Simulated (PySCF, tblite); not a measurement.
# C5H11CdOSi+, a cluster of ions: infrared bands, NMR shifts, interaction energy and electronic excitations, part 3 of 4

tblite 0.8.0 and PySCF 2.14.0. Atoms count from 0, parts from 1. Earlier steps stand in the parts before.

## 7. Excited states and response: wB97X-D/def2-SVP

What the job is given:

```
{"job": {"kind": "uv", "xc": "wB97X-D", "basis": "def2-SVP", "nstates": 6, "ntriplets": 2, "ip": false}, "charge": 1, "multiplicity": 1, "parts": [{"atoms": "0-17", "charge": -1, "multiplicity": 1}, {"atoms": "18-18", "charge": 2, "multiplicity": 1}]}
C     -1.590529    -1.358582    -0.701392
Si    -0.409926    -0.116682     0.052460
C     -1.202645     1.546713     0.333373
C      0.257445    -0.757677     1.723405
C      2.274541     0.644987    -0.253632
O      2.349614     0.601042     0.951621
C      1.154195     0.022030    -1.022584
H     -1.865561    -1.051427    -1.723257
H     -2.532672    -1.421109    -0.129710
H     -1.149952    -2.365922    -0.768645
H     -2.092112     1.472498     0.979344
H     -1.532589     1.980646    -0.623760
H     -0.499962     2.253490     0.800797
H      0.975534    -1.591500     1.715761
H      0.538754    -0.015833     2.482871
H      3.079114     1.152288    -0.837468
H      0.967188     0.551844    -1.971471
H      1.487896    -0.992932    -1.314001
Cd    -1.399605    -1.750429     2.807763
```

Method: TDDFT wB97X-D/def2-SVP, vertical, gas phase, core orbitals frozen in the response.

Output:

```text
coarse grid: 72896 points
cycle   1  E = -727.2273690667  dE = -1.150e+01  |g| = 2.146e+00  |ddm| = 5.736e+00
cycle   2  E = -669.6034769069  dE =  5.762e+01  |g| = 9.080e+00  |ddm| = 2.921e+01
cycle   3  E = -728.8217714983  dE = -5.922e+01  |g| = 7.826e-01  |ddm| = 2.856e+01
cycle   4  E = -728.8080580454  dE =  1.371e-02  |g| = 9.698e-01  |ddm| = 2.113e+00
cycle   5  E = -729.0050635638  dE = -1.970e-01  |g| = 1.618e-01  |ddm| = 8.280e-01
cycle   6  E = -729.0125803135  dE = -7.517e-03  |g| = 7.659e-02  |ddm| = 2.365e-01
cycle   7  E = -729.0142679840  dE = -1.688e-03  |g| = 3.664e-02  |ddm| = 1.199e-01
cycle   8  E = -729.0147237441  dE = -4.558e-04  |g| = 1.233e-02  |ddm| = 8.911e-02
cycle   9  E = -729.0147639637  dE = -4.022e-05  |g| = 2.296e-03  |ddm| = 1.440e-02
cycle  10  E = -729.0147669088  dE = -2.945e-06  |g| = 1.056e-03  |ddm| = 5.498e-03
final grid: 152672 points
cycle  11  E = -729.0082447684  dE = -4.803e-06  |g| = 1.293e-03  |ddm| = 7.349e-03
cycle  12  E = -729.0082448596  dE = -9.123e-08  |g| = 1.301e-03  |ddm| = 2.713e-03
cycle  13  E = -729.0082452578  dE = -3.981e-07  |g| = 1.781e-04  |ddm| = 1.300e-03
cycle  14  E = -729.0082452689  dE = -1.112e-08  |g| = 9.357e-05  |ddm| = 3.594e-04
cycle  15  E = -729.0082452729  dE = -4.062e-09  |g| = 3.381e-05  |ddm| = 1.894e-04
cycle  16  E = -729.0082452734  dE = -5.034e-10  |g| = 1.830e-05  |ddm| = 6.346e-05
converged SCF energy = -729.0082452734

Static polarisability (au): isotropic 126.317, principal 85.724 95.912 197.316

Singlet excitations
state   eV       nm        f      main configurations
  1   3.3227    373.1   0.40469   H->L 0.98
  2   4.3063    287.9   0.00664   H-2->L 0.90
  3   4.3666    283.9   0.11652   H-1->L 0.85
  4   4.3944    282.1   0.06515   H-3->L 0.46, H-4->L 0.36
  5   4.4935    275.9   0.00678   H->L+3 0.83
  6   5.0794    244.1   0.09301   H-4->L 0.50, H-3->L 0.44

Triplet excitations (Tamm-Dancoff, eV): 1.9735 3.3258

== part 1 alone, relaxed ==
coarse grid: 14960 points
cycle   1  E = -561.1598025545  dE =  7.630e-01  |g| = 9.935e-01  |ddm| = 4.161e+00
cycle   2  E = -560.7195094390  dE =  4.403e-01  |g| = 1.739e+00  |ddm| = 9.020e+00
cycle   3  E = -561.3758060879  dE = -6.563e-01  |g| = 1.972e-01  |ddm| = 7.582e+00
cycle   4  E = -561.3850800866  dE = -9.274e-03  |g| = 7.438e-02  |ddm| = 4.363e-01
cycle   5  E = -561.3866729048  dE = -1.593e-03  |g| = 9.649e-03  |ddm| = 1.446e-01
cycle   6  E = -561.3867160676  dE = -4.316e-05  |g| = 5.747e-03  |ddm| = 5.735e-02
cycle   7  E = -561.3867273111  dE = -1.124e-05  |g| = 9.213e-04  |ddm| = 1.724e-02
cycle   8  E = -561.3867281026  dE = -7.915e-07  |g| = 3.834e-04  |ddm| = 9.936e-03
final grid: 138272 points
cycle   9  E = -561.4740645012  dE = -9.422e-05  |g| = 3.081e-03  |ddm| = 4.469e-02
cycle  10  E = -561.4740672825  dE = -2.781e-06  |g| = 1.942e-03  |ddm| = 8.880e-03
cycle  11  E = -561.4740680992  dE = -8.167e-07  |g| = 8.684e-04  |ddm| = 4.860e-03
cycle  12  E = -561.4740682715  dE = -1.723e-07  |g| = 3.303e-04  |ddm| = 1.641e-03
cycle  13  E = -561.4740682991  dE = -2.767e-08  |g| = 6.587e-05  |ddm| = 1.029e-03
cycle  14  E = -561.4740683014  dE = -2.308e-09  |g| = 2.152e-05  |ddm| = 4.085e-04
cycle  15  E = -561.4740683018  dE = -3.181e-10  |g| = 6.803e-06  |ddm| = 1.672e-04
converged SCF energy = -561.4740683018

Static polarisability (au): isotropic 88.245, principal 78.558 84.701 101.475

Singlet excitations
state   eV       nm        f      main configurations
  1   4.9507    250.4   0.00719   H-1->L 0.77, H-1->L+3 0.14
  2   5.0943    243.4   0.02017   H->L 0.67, H->L+3 0.21
  3   5.4757    226.4   0.00027   H-1->L+3 0.57, H-1->L+4 0.28
  4   5.5506    223.4   0.02873   H->L+3 0.58, H->L+4 0.21, H->L 0.14
  5   5.5722    222.5   0.00645   H->L+2 0.41, H-1->L+1 0.35, H->L+5 0.09
  6   5.6296    220.2   0.00042   H->L+2 0.39, H-1->L+1 0.33

Triplet excitations (Tamm-Dancoff, eV): 4.8351 4.8926
```

Run time: 2 min. Hardware: 1 thread of Arm Neoverse N1, shared host; peak memory 1.1 GiB.

The orbitals next to the gap, with their largest atomic shares:

| orbital | eV | atoms |
| --- | --- | --- |
| HOMO−3 | -14.85 | C0 23 %, C3 23 %, Si1 18 % |
| HOMO−2 | -14.39 | C2 37 %, Si1 24 %, C0 14 % |
| HOMO−1 | -14.23 | C6 26 %, O5 18 %, Cd18 17 % |
| HOMO | -12.68 | O5 51 %, Cd18 14 %, C6 10 % |
| LUMO | -6.40 | Cd18 62 %, C3 28 % |
| LUMO+1 | -3.39 | Cd18 94 % |
| LUMO+2 | -3.26 | Cd18 93 % |

With each of the 6 states as a Gaussian band of 0.4 eV half-width at 1/e, the curve within the window shown has maxima at 373 nm (ε 16,000), 282 nm (ε 8,100) L/(mol cm). Beyond the last state computed it falls off for lack of states. The curve at chosen wavelengths:

(nm, ε (L/mol/cm)): (230, 2162), (239, 3699), (248, 4359), (257, 4845), (266, 6136), (275, 7629), (284, 8008), (293, 6936), (302, 5241), (311, 4052), (320, 4119), (329, 5632), (338, 8278), (346, 11039), (355, 13877), (364, 15781), (373, 16393), (382, 15728), (391, 14085), (400, 11881), (409, 9517), (418, 7290), (427, 5374), (436, 3832), (445, 2657), (454, 1797)

Further results of this job:

| property | computed |
| --- | --- |
| polarisability (Å³) | 18.72 |
| HOMO–LUMO gap (eV) | 6.28 |
| −ε(HOMO) (eV) | 12.68 |

## 8. Counterpoise and decomposition: TPSSh-D3(BJ)/def2-SVP

Settings changed since step 7:

```diff
@@ -1,2 +1,2 @@
-{"job": {"kind": "uv", "xc": "wB97X-D", "basis": "def2-SVP", "nstates": 6, "ntriplets": 2, "ip": false}, "charge": 1, "multiplicity": 1, "parts": [{"atoms": "0-17", "charge": -1, "multiplicity": 1}, {"atoms": "18-18", "charge": 2, "multiplicity": 1}]}
+{"job": {"kind": "inter", "xc": "TPSSh", "basis": "def2-SVP", "disp": "d3bj"}, "charge": 1, "multiplicity": 1, "parts": [{"atoms": "0-17", "charge": -1, "multiplicity": 1}, {"atoms": "18-18", "charge": 2, "multiplicity": 1}]}
 C     -1.590529    -1.358582    -0.701392
```

Method: TPSSh-D3(BJ)/def2-SVP interaction energy, counterpoise and uncorrected, gas phase.

Output:

```text
part 1, own basis, geometry of the cluster
coarse grid: 64688 points
cycle   1  E = -561.1904370056  dE =  5.718e-01  |g| = 1.151e+00  |ddm| = 4.233e+00
cycle   2  E = -558.4442764406  dE =  2.746e+00  |g| = 3.087e+00  |ddm| = 2.636e+01
cycle   3  E = -561.4755614581  dE = -3.031e+00  |g| = 4.759e-01  |ddm| = 2.613e+01
cycle   4  E = -561.5375459591  dE = -6.198e-02  |g| = 1.856e-01  |ddm| = 1.065e+00
cycle   5  E = -561.5413546517  dE = -3.809e-03  |g| = 1.145e-01  |ddm| = 5.032e-01
cycle   6  E = -561.5433041815  dE = -1.950e-03  |g| = 9.542e-02  |ddm| = 6.137e-01
cycle   7  E = -561.5464756954  dE = -3.172e-03  |g| = 8.979e-03  |ddm| = 2.930e-01
cycle   8  E = -561.5464993049  dE = -2.361e-05  |g| = 2.925e-03  |ddm| = 2.939e-02
cycle   9  E = -561.5465009337  dE = -1.629e-06  |g| = 1.589e-03  |ddm| = 6.363e-03
final grid: 138272 points
cycle  10  E = -561.5465549128  dE =  1.249e-05  |g| = 5.936e-03  |ddm| = 2.260e-02
cycle  11  E = -561.5462573931  dE =  2.975e-04  |g| = 2.807e-02  |ddm| = 1.073e-01
cycle  12  E = -561.5465680489  dE = -3.107e-04  |g| = 1.210e-03  |ddm| = 9.063e-02
cycle  13  E = -561.5465684388  dE = -3.899e-07  |g| = 2.453e-04  |ddm| = 2.152e-03
cycle  14  E = -561.5465684510  dE = -1.217e-08  |g| = 6.007e-05  |ddm| = 3.884e-04
cycle  15  E = -561.5465684520  dE = -9.810e-10  |g| = 2.402e-05  |ddm| = 2.388e-04
converged SCF energy = -561.5465684520

part 2, own basis, geometry of the cluster
coarse grid: 8208 points
cycle   1  E = -166.4109751380  dE = -1.274e+01  |g| = 1.182e+00  |ddm| = 3.099e+00
cycle   2  E = -166.4954676994  dE = -8.449e-02  |g| = 1.149e+00  |ddm| = 1.916e+00
cycle   3  E = -166.7234309590  dE = -2.280e-01  |g| = 6.743e-03  |ddm| = 8.150e-01
cycle   4  E = -166.7234390858  dE = -8.127e-06  |g| = 1.844e-03  |ddm| = 8.529e-03
final grid: 14408 points
cycle   5  E = -166.7234376114  dE = -2.360e-07  |g| = 1.294e-03  |ddm| = 2.507e-03
cycle   6  E = -166.7234377434  dE = -1.320e-07  |g| = 9.953e-04  |ddm| = 1.826e-03
cycle   7  E = -166.7234379342  dE = -1.908e-07  |g| = 4.220e-08  |ddm| = 7.935e-04
cycle   8  E = -166.7234379342  dE =  5.684e-14  |g| = 1.923e-09  |ddm| = 3.725e-08
converged SCF energy = -166.7234379342

part 1, own basis, relaxed alone
coarse grid: 64688 points
cycle   1  E = -561.3055822898  dE =  5.067e-01  |g| = 1.108e+00  |ddm| = 4.244e+00
cycle   2  E = -555.6046891574  dE =  5.701e+00  |g| = 3.340e+00  |ddm| = 3.756e+01
cycle   3  E = -561.4180350669  dE = -5.813e+00  |g| = 7.762e-01  |ddm| = 3.744e+01
cycle   4  E = -561.5915780093  dE = -1.735e-01  |g| = 2.044e-01  |ddm| = 1.474e+00
cycle   5  E = -561.6049462489  dE = -1.337e-02  |g| = 4.238e-02  |ddm| = 8.916e-01
cycle   6  E = -561.6053935974  dE = -4.473e-04  |g| = 2.454e-02  |ddm| = 1.252e-01
cycle   7  E = -561.6055509644  dE = -1.574e-04  |g| = 5.328e-03  |ddm| = 4.945e-02
cycle   8  E = -561.6055574766  dE = -6.512e-06  |g| = 2.169e-03  |ddm| = 9.277e-03
final grid: 138272 points
cycle   9  E = -561.6055226124  dE =  2.318e-06  |g| = 4.046e-03  |ddm| = 1.189e-02
cycle  10  E = -561.6055129233  dE =  9.689e-06  |g| = 7.811e-03  |ddm| = 1.546e-02
cycle  11  E = -561.6055261982  dE = -1.327e-05  |g| = 9.097e-04  |ddm| = 1.245e-02
cycle  12  E = -561.6055264084  dE = -2.102e-07  |g| = 6.509e-05  |ddm| = 2.930e-03
cycle  13  E = -561.6055264096  dE = -1.180e-09  |g| = 1.076e-05  |ddm| = 1.234e-04
cycle  14  E = -561.6055264096  dE = -2.615e-11  |g| = 4.729e-06  |ddm| = 2.371e-05
converged SCF energy = -561.6055264096

part 2, own basis, relaxed alone: E = -166.7234379342 (as before)

cluster
final grid: 152672 points
cycle   1  E = -727.6886753637  dE =  9.784e-01  |g| = 1.531e+00  |ddm| = 4.630e+00
cycle   2  E = -671.5955594027  dE =  5.609e+01  |g| = 8.766e+00  |ddm| = 3.732e+01
cycle   3  E = -726.7714543668  dE = -5.518e+01  |g| = 2.433e+00  |ddm| = 3.688e+01
cycle   4  E = -728.7838681656  dE = -2.012e+00  |g| = 9.007e-01  |ddm| = 2.689e+00
cycle   5  E = -728.9180522880  dE = -1.342e-01  |g| = 6.086e-01  |ddm| = 1.645e+00
cycle   6  E = -729.0069825123  dE = -8.893e-02  |g| = 2.629e-01  |ddm| = 8.194e-01
cycle   7  E = -729.0263211499  dE = -1.934e-02  |g| = 1.479e-01  |ddm| = 3.504e-01
cycle   8  E = -729.0331507637  dE = -6.830e-03  |g| = 5.585e-02  |ddm| = 2.558e-01
cycle   9  E = -729.0338389560  dE = -6.882e-04  |g| = 2.866e-02  |ddm| = 1.326e-01
cycle  10  E = -729.0340639788  dE = -2.250e-04  |g| = 1.024e-02  |ddm| = 3.534e-02
cycle  11  E = -729.0340988227  dE = -3.484e-05  |g| = 2.228e-03  |ddm| = 1.760e-02
cycle  12  E = -729.0341003562  dE = -1.534e-06  |g| = 7.939e-04  |ddm| = 3.354e-03
cycle  13  E = -729.0341005436  dE = -1.874e-07  |g| = 1.304e-04  |ddm| = 1.288e-03
cycle  14  E = -729.0341005453  dE = -1.665e-09  |g| = 9.302e-05  |ddm| = 2.322e-04
cycle  15  E = -729.0341005481  dE = -2.832e-09  |g| = 8.763e-06  |ddm| = 1.686e-04
cycle  16  E = -729.0341005481  dE = -1.501e-11  |g| = 4.687e-06  |ddm| = 1.542e-05
converged SCF energy = -729.0341005481

part 1 in the basis of the cluster
final grid: 152672 points
cycle   1  E = -561.5601895476  dE = -1.363e-02  |g| = 7.065e-02  |ddm| = 1.581e+00
cycle   2  E = -561.5566297821  dE =  3.560e-03  |g| = 1.294e-01  |ddm| = 4.345e-01
cycle   3  E = -561.5614786267  dE = -4.849e-03  |g| = 4.111e-02  |ddm| = 3.641e-01
cycle   4  E = -561.5620800889  dE = -6.015e-04  |g| = 1.194e-02  |ddm| = 1.410e-01
cycle   5  E = -561.5621235991  dE = -4.351e-05  |g| = 6.921e-03  |ddm| = 3.330e-02
cycle   6  E = -561.5621368451  dE = -1.325e-05  |g| = 2.438e-03  |ddm| = 1.404e-02
cycle   7  E = -561.5621389029  dE = -2.058e-06  |g| = 7.310e-04  |ddm| = 6.057e-03
cycle   8  E = -561.5621392712  dE = -3.684e-07  |g| = 2.985e-04  |ddm| = 3.729e-03
cycle   9  E = -561.5621393238  dE = -5.257e-08  |g| = 7.379e-05  |ddm| = 1.400e-03
cycle  10  E = -561.5621393275  dE = -3.743e-09  |g| = 4.364e-05  |ddm| = 4.641e-04
cycle  11  E = -561.5621393285  dE = -9.057e-10  |g| = 1.065e-05  |ddm| = 1.789e-04
converged SCF energy = -561.5621393285

part 2 in the basis of the cluster
final grid: 152672 points
cycle   1  E = -166.7235504672  dE = -1.152e-04  |g| = 1.242e-03  |ddm| = 8.805e-02
cycle   2  E = -166.7235506201  dE = -1.529e-07  |g| = 8.097e-04  |ddm| = 1.759e-03
cycle   3  E = -166.7235507204  dE = -1.003e-07  |g| = 5.549e-05  |ddm| = 6.523e-04
cycle   4  E = -166.7235507209  dE = -5.170e-10  |g| = 2.016e-05  |ddm| = 5.498e-05
converged SCF energy = -166.7235507209

Interaction energy (kcal/mol)
  counterpoise     -472.893
  uncorrected      -482.744
  dispersion part    -3.258
  deformation        36.532
  binding          -436.361

Decomposition of the uncorrected value (kcal/mol)
  electrostatic    -345.795
  Pauli              96.652
  orbital          -230.343
  dispersion         -3.258

Charge of each part in the cluster: -0.358 1.358
```

Run time: 3 min. Hardware: 1 thread of Arm Neoverse N1, shared host; peak memory 0.68 GiB.

In short: -472.9 kcal/mol with counterpoise, basis-set superposition error 9.85.

The parts are deformed by 36.53 kcal/mol, far from their own shapes, so the interaction energy overstates the binding by that much, and the relaxed parts may be other isomers.

(Part 3 of 4 ends here.)
